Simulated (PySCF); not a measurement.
# C4H2NO2−: a tour of settings

Aim: see how C4H2NO2− (`[H]/N=C\C#CC(=O)[O-]`) answers to the choice of functional, basis, grid and SCF options.

The runs use PySCF 2.14.0, with density-fitted response routines of our own; the level of theory stands in each step. All values are computed, except where a source is named. Atoms count from 0, in the outputs and in this text.

### Step 1. Starting geometry

9 atoms, charge -1, multiplicity 1; geometry from: GFN2-xTB.

Bonds of the start (Å): N0–C1 1.27, C1–C2 1.41, C2–C3 1.21, C3–C4 1.52, C4–O5 1.24, C4–O6 1.23, N0–H7 1.02, C1–H8 1.09.

### Step 2. Indirect couplings: BP86/6-31G-J in cyclohexane

The job: settings as JSON, then the geometry in Å.

```
{"job": {"kind": "j", "xc": "BP86", "basis": "6-31G-J", "solvent": "cyclohexane"}, "charge": -1, "multiplicity": 1}
N      2.665653    -0.048126    -0.384663
C      1.637718     0.642542    -0.089420
C      0.283517     0.296934    -0.250015
C     -0.864295    -0.054937    -0.431910
C     -2.333043    -0.420297    -0.572492
O     -2.802898    -0.952738     0.438350
O     -2.834597    -0.126043    -1.660155
H      2.428355    -0.959768    -0.781104
H      1.833151     1.628425     0.337360
```

With the program's defaults for keys left out, this is: BP86/6-31G-J indirect spin-spin coupling, non-relativistic, IEF-PCM cyclohexane.

Launch:

```bash
OMP_NUM_THREADS=1 python probes_run.py task.json out
```

This one command runs all jobs of the session in turn.

The log of the run:

```text
coarse grid: 8824 points
cycle   1  E = -358.5946893066  dE =  1.238e+00  |g| = 1.236e+00  |ddm| = 4.070e+00
cycle   2  E = -355.0495492836  dE =  3.545e+00  |g| = 3.653e+00  |ddm| = 7.931e+00
cycle   3  E = -358.6810518060  dE = -3.632e+00  |g| = 8.651e-01  |ddm| = 6.439e+00
cycle   4  E = -358.8489719077  dE = -1.679e-01  |g| = 4.646e-01  |ddm| = 1.938e+00
cycle   5  E = -358.8607345103  dE = -1.176e-02  |g| = 4.008e-01  |ddm| = 1.012e+00
cycle   6  E = -358.8966787728  dE = -3.594e-02  |g| = 1.026e-01  |ddm| = 5.075e-01
cycle   7  E = -358.8982640116  dE = -1.585e-03  |g| = 5.129e-02  |ddm| = 1.519e-01
cycle   8  E = -358.8989335376  dE = -6.695e-04  |g| = 1.609e-02  |ddm| = 6.654e-02
cycle   9  E = -358.8989758579  dE = -4.232e-05  |g| = 8.808e-03  |ddm| = 2.863e-02
cycle  10  E = -358.8989878703  dE = -1.201e-05  |g| = 5.007e-03  |ddm| = 1.554e-02
cycle  11  E = -358.8989942743  dE = -6.404e-06  |g| = 7.933e-04  |ddm| = 6.166e-03
final grid: 88984 points
cycle  12  E = -358.8197955141  dE = -1.684e-04  |g| = 8.525e-03  |ddm| = 4.307e-02
cycle  13  E = -358.8197403913  dE =  5.512e-05  |g| = 1.762e-02  |ddm| = 2.870e-02
cycle  14  E = -358.8198046358  dE = -6.424e-05  |g| = 2.939e-03  |ddm| = 2.473e-02
cycle  15  E = -358.8198051278  dE = -4.920e-07  |g| = 2.667e-03  |ddm| = 5.992e-03
cycle  16  E = -358.8198067347  dE = -1.607e-06  |g| = 5.111e-04  |ddm| = 3.153e-03
cycle  17  E = -358.8198067290  dE =  5.702e-09  |g| = 3.172e-04  |ddm| = 9.473e-04
cycle  18  E = -358.8198067495  dE = -2.051e-08  |g| = 5.789e-05  |ddm| = 3.996e-04
cycle  19  E = -358.8198067952  dE = -4.572e-08  |g| = 3.700e-05  |ddm| = 1.114e-04
cycle  20  E = -358.8198067955  dE = -3.155e-10  |g| = 1.180e-05  |ddm| = 5.197e-05
converged SCF energy = -358.8198067955

Indirect spin-spin couplings (Hz)
  i      j    bonds     total        FC       PSO       DSO        SD
  0 N    1 C    1      5.068    -1.116     7.283    -0.064    -1.034
  0 N    2 C    2      3.874     3.291     0.439     0.026     0.118
  0 N    3 C    3     -1.619    -0.537    -0.112     0.033    -1.002
  0 N    5 O    5     -0.273     0.018    -0.080    -0.008    -0.203
  0 N    6 O    5     -0.254     0.006    -0.110    -0.008    -0.141
  0 N    7 H    1    -38.078   -37.109    -0.659    -0.312     0.002
  0 N    8 H    2    -16.119   -17.439     1.167     0.209    -0.056
  1 C    2 C    1     76.458    79.034    -3.202     0.248     0.378
  1 C    3 C    2      8.439     8.411     0.404    -0.111    -0.266
  1 C    4 C    3      0.737     0.699     0.022    -0.030     0.046
  1 C    5 O    4      0.213     0.012     0.172     0.021     0.008
  1 C    6 O    4      0.184    -0.018     0.162     0.022     0.018
  1 C    7 H    2     -6.846    -3.525    -2.512    -0.615    -0.195
  1 C    8 H    1    167.850   166.579     0.182     0.996     0.093
  2 C    3 C    1    139.804   130.573     1.556     0.183     7.491
  2 C    4 C    2      9.308     9.064     0.245    -0.052     0.051
  2 C    5 O    3     -3.592    -0.816    -2.152     0.036    -0.660
  2 C    6 O    3     -4.071    -0.916    -2.384     0.039    -0.809
  2 C    7 H    3     13.532    13.625    -0.152     0.091    -0.032
  2 C    8 H    2     14.847    15.260    -0.285    -0.217     0.089
  3 C    4 C    1     63.008    63.796    -1.445     0.336     0.321
  3 C    5 O    2    -15.614   -13.474    -1.771     0.002    -0.370
  3 C    6 O    2    -15.491   -13.275    -1.692     0.004    -0.528
  3 C    8 H    3      4.621     4.392     0.718    -0.393    -0.097
  4 C    5 O    1     45.104    35.262    10.493    -0.158    -0.493
  4 C    6 O    1     44.904    35.094    10.499    -0.157    -0.532
  4 C    7 H    5      0.279     0.328    -0.039     0.002    -0.012
  4 C    8 H    4     -0.486    -0.395     0.034    -0.136     0.011
  5 O    6 O    2    -10.608    -1.349   -11.115    -0.041     1.896
  5 O    7 H    6      0.206     0.035     0.051     0.036     0.084
  6 O    7 H    6      0.181     0.013     0.065     0.036     0.068
  7 H    8 H    3     26.945    30.017     0.823    -4.143     0.248
```

Wall time 12 s (1 thread of Intel Xeon at 2.60GHz, shared host).

A choice of the couplings up to four bonds, sorted by the number of bonds, with means over like pairs; isotopes 13C, 1H, 15N, 17O:

```
 pair  bonds  J (Hz)  Fermi contact (Hz)  dihedral (°)
C1–H8      1   167.8               166.6             –
C2–C3      1   139.8               130.6             –
C1–C2      1    76.5                79.0             –
C3–C4      1    63.0                63.8             –
C4–O5      1    45.0                35.2             –
N0–H7      1   -38.1               -37.1             –
N0–C1      1     5.1                -1.1             –
N0–H8      2   -16.1               -17.4             –
C3–O5      2   -15.6               -13.4             –
C2–H8      2    14.8                15.3             –
O5–O6      2   -10.6                -1.3             –
C2–C4      2     9.3                 9.1             –
C1–C3      2     8.4                 8.4             –
C1–H7      2    -6.8                -3.5             –
N0–C2      2     3.9                 3.3             –
H7–H8      3    26.9                30.0          -180
C2–H7      3    13.5                13.6             0
C3–H8      3     4.6                 4.4             –
C2–O5      3    -3.8                -0.9             –
N0–C3      3    -1.6                -0.5             –
```

Quadrupole couplings from the field gradients of the same density:

```csv
atom,isotope,eQq/h (MHz),η
O6,17O,7.933,0.49
O5,17O,7.723,0.52
N0,14N,-4.026,0.04
```

### Step 3. NMR shieldings: X3LYP/pcSseg-1

Settings changed since step 2:

```diff
@@ -1,2 +1,2 @@
-{"job": {"kind": "j", "xc": "BP86", "basis": "6-31G-J", "solvent": "cyclohexane"}, "charge": -1, "multiplicity": 1}
+{"job": {"kind": "nmr", "xc": "X3LYP", "basis": "pcSseg-1", "pop": true}, "charge": -1, "multiplicity": 1}
 N      2.665653    -0.048126    -0.384663
```

Method: GIAO X3LYP/pcSseg-1 NMR shielding, non-relativistic, gas phase.

The log of the run:

```text
coarse grid: 8824 points
cycle   1  E = -358.3098646064  dE =  1.243e+00  |g| = 1.176e+00  |ddm| = 3.280e+00
cycle   2  E = -356.9712803021  dE =  1.339e+00  |g| = 2.531e+00  |ddm| = 4.599e+00
cycle   3  E = -358.4796954706  dE = -1.508e+00  |g| = 5.544e-01  |ddm| = 3.837e+00
cycle   4  E = -358.5587616202  dE = -7.907e-02  |g| = 2.237e-01  |ddm| = 7.703e-01
cycle   5  E = -358.5647008534  dE = -5.939e-03  |g| = 1.417e-01  |ddm| = 4.240e-01
cycle   6  E = -358.5698768331  dE = -5.176e-03  |g| = 3.691e-02  |ddm| = 1.455e-01
cycle   7  E = -358.5701531889  dE = -2.764e-04  |g| = 1.828e-02  |ddm| = 3.568e-02
cycle   8  E = -358.5702285156  dE = -7.533e-05  |g| = 3.530e-03  |ddm| = 1.853e-02
cycle   9  E = -358.5702312704  dE = -2.755e-06  |g| = 1.024e-03  |ddm| = 3.755e-03
final grid: 88984 points
cycle  10  E = -358.6441885516  dE = -1.525e-05  |g| = 4.940e-03  |ddm| = 2.053e-02
cycle  11  E = -358.6441782894  dE =  1.026e-05  |g| = 8.557e-03  |ddm| = 1.244e-02
cycle  12  E = -358.6441931131  dE = -1.482e-05  |g| = 1.532e-03  |ddm| = 8.474e-03
cycle  13  E = -358.6441935918  dE = -4.787e-07  |g| = 4.450e-04  |ddm| = 1.524e-03
cycle  14  E = -358.6441936255  dE = -3.371e-08  |g| = 1.167e-04  |ddm| = 4.837e-04
cycle  15  E = -358.6441936277  dE = -2.174e-09  |g| = 5.964e-05  |ddm| = 1.583e-04
cycle  16  E = -358.6441936283  dE = -6.121e-10  |g| = 2.218e-05  |ddm| = 6.429e-05
converged SCF energy = -358.6441936283

GIAO shielding tensors (ppm)
atom      isotropic    diamagn.    paramagn.     s11        s22        s33       span
  0 N      -77.922     325.654    -403.576   -372.875    -84.439    223.547    596.422
  1 C       21.409     251.738    -230.328    -91.278     30.602    124.903    216.181
  2 C      107.547     263.751    -156.203     25.996     45.348    251.298    225.302
  3 C       69.066     263.994    -194.928     -8.016     24.079    191.135    199.151
  4 C       25.270     244.368    -219.098    -80.860     50.527    106.145    187.006
  5 O      -51.875     409.146    -461.020   -303.955    -39.656    187.987    491.943
  6 O      -44.886     407.770    -452.657   -293.361    -42.313    201.014    494.375
  7 H       22.157      36.444     -14.287     13.141     26.430     26.900     13.759
  8 H       24.379      28.997      -4.618     21.631     23.570     27.935      6.304
```

Run time: 18 s. Hardware: 1 thread of Intel Xeon at 2.60GHz, shared host; peak memory 0.57 GiB.

Shifts follow as δ = σ(reference) − σ, with reference shieldings (ppm) from runs at the same level and on the same kind of geometry: 1H TMS 31.81, 13C TMS 182.2, 15N NH3 266.7, 17O H2O 336.7. The references are single molecules in the gas phase, so shifts against H2O, NH3, PH3, H3PO4 or CFCl3 are not on the usual liquid scales and can be off by tens of ppm. Atoms listed in one row are averaged.

```
 atoms                    environment  σ (ppm)  δ (ppm)
    C1                     C=N carbon     21.4    160.8
    C4             carboxylate carbon     25.3    156.9
    C3                  alkyne carbon     69.1    113.1
    C2                  alkyne carbon    107.5     74.6
    H7  hydrogen on an imine nitrogen    22.16     9.65
    H8       hydrogen on a C=N carbon    24.38     7.43
    N0                 imine nitrogen    -77.9    344.7
O5, O6             carboxylate oxygen    -48.4    385.1
```

Charges from the same density, by scheme (e):

| atoms | Mulliken | IAO | Hirshfeld | ESP fit |
| --- | --- | --- | --- | --- |
| N0 | -0.36 | -0.49 | -0.28 | -0.89 |
| C1 | 0.01 | 0.04 | 0.03 | 0.61 |
| C2 | -0.05 | -0.18 | -0.11 | -0.45 |
| C3 | -0.13 | -0.05 | -0.05 | -0.04 |
| C4 | 0.37 | 0.52 | 0.12 | 0.78 |
| O5, O6 | -0.52 | -0.61 | -0.41 | -0.70 |

Mayer bond orders: N0–C1 2.02, C1–C2 1.13, C2–C3 2.29, C3–C4 0.90, C4–O5 1.74, C4–O6 1.75.

The fields below are evaluated on a grid from the run's orbitals.

Frontier orbitals at X3LYP/pcSseg-1, with the share of their density that lies nearest to each atom:

```csv
orbital,energy (eV),lies on
HOMO,-1.88,"O5, O6 about 41 % each; C2 9 %"
LUMO,2.55,N0 29 %; C1 28 %; C3 22 %
```

ELF in a plane through or near 7 of the atoms.

Ten even steps from ' ' (0.00) to '@' (1.00):
```
                                                        
                                                        
                                                        
              --++==                                    
            ++@@@@@@++      ....                        
            %%@@@@@@##    ::--::..                      
            **@@@@@@%%  ::++++++==..                    
            ..%%@@@@##==++######**==..::::..            
        ::..  --++::::%%==--%%%%**##++++++--            
      --##%%****++::::@@::****::--@@##....--..          
    ..**%%@@%%::%%##==##==**%%==..@@**------..          
    ..**%%@@##++****....++##%%######++++++--            
      --######%%@@%%::  ::++****++::::----..            
        ::::++@@@@@@##    ------::    ..                
            --@@@@@@##      ..                          
            ..%%@@@@==                                  
              ..--::                                    
                                                        
                                                        
                                                        
```
The map spans 11.0 Å across and 8.1 Å up, centred on the molecule. Atoms in the plane (x, y in Å): N0 (-2.6, -0.5), C1 (-1.7, 0.4), C2 (-0.3, 0.3), C3 (0.9, 0.1), C4 (2.4, -0.1), H7 (-2.2, -1.4), H8 (-2.1, 1.4).

log10 of the density (e/Å³) in the same plane.

Values, 10 rows by 14 columns:
```
-4.0 -4.0 -4.0 -4.0 -4.0 -4.0 -4.0 -4.0 -4.0 -4.0 -4.0 -4.0 -4.0 -4.0
-4.0 -4.0 -4.0 -3.2 -2.8 -3.0 -3.6 -3.7 -4.0 -4.0 -4.0 -4.0 -4.0 -4.0
-4.0 -4.0 -3.3 -1.9 -1.1 -1.5 -2.2 -2.1 -2.3 -2.8 -3.0 -3.4 -4.0 -4.0
-4.0 -4.0 -2.8 -1.3  0.1 -0.5 -1.1 -1.1 -1.3 -1.7 -1.7 -2.2 -3.1 -4.0
-4.0 -3.0 -1.8 -0.9  0.2  0.3  0.2  0.2  0.0 -0.3 -0.3 -1.0 -2.1 -3.5
-4.0 -2.3 -1.0  0.4  0.5 -0.1  0.0  0.2  0.4  0.2  0.8 -0.7 -1.8 -3.2
-4.0 -2.5 -1.2 -0.1  0.3 -0.8 -1.2 -1.0 -0.9 -0.9 -0.8 -1.3 -2.3 -3.8
-4.0 -3.5 -2.3 -1.3 -0.7 -1.4 -2.3 -2.2 -2.2 -2.3 -2.3 -2.6 -3.6 -4.0
-4.0 -4.0 -3.5 -2.5 -2.1 -2.5 -3.3 -3.4 -3.5 -3.6 -3.6 -4.0 -4.0 -4.0
-4.0 -4.0 -4.0 -4.0 -3.8 -4.0 -4.0 -4.0 -4.0 -4.0 -4.0 -4.0 -4.0 -4.0
```
The map spans 11.0 Å across and 8.1 Å up, centred on the molecule. Atoms in the plane (x, y in Å): N0 (-2.6, -0.5), C1 (-1.7, 0.4), C2 (-0.3, 0.3), C3 (0.9, 0.1), C4 (2.4, -0.1), H7 (-2.2, -1.4), H8 (-2.1, 1.4).

On the surface of density 0.002 e/bohr³ the electrostatic potential runs from -6.10 V near O5 to -1.90 V near H7.

(Continued in part 2 of 2.)
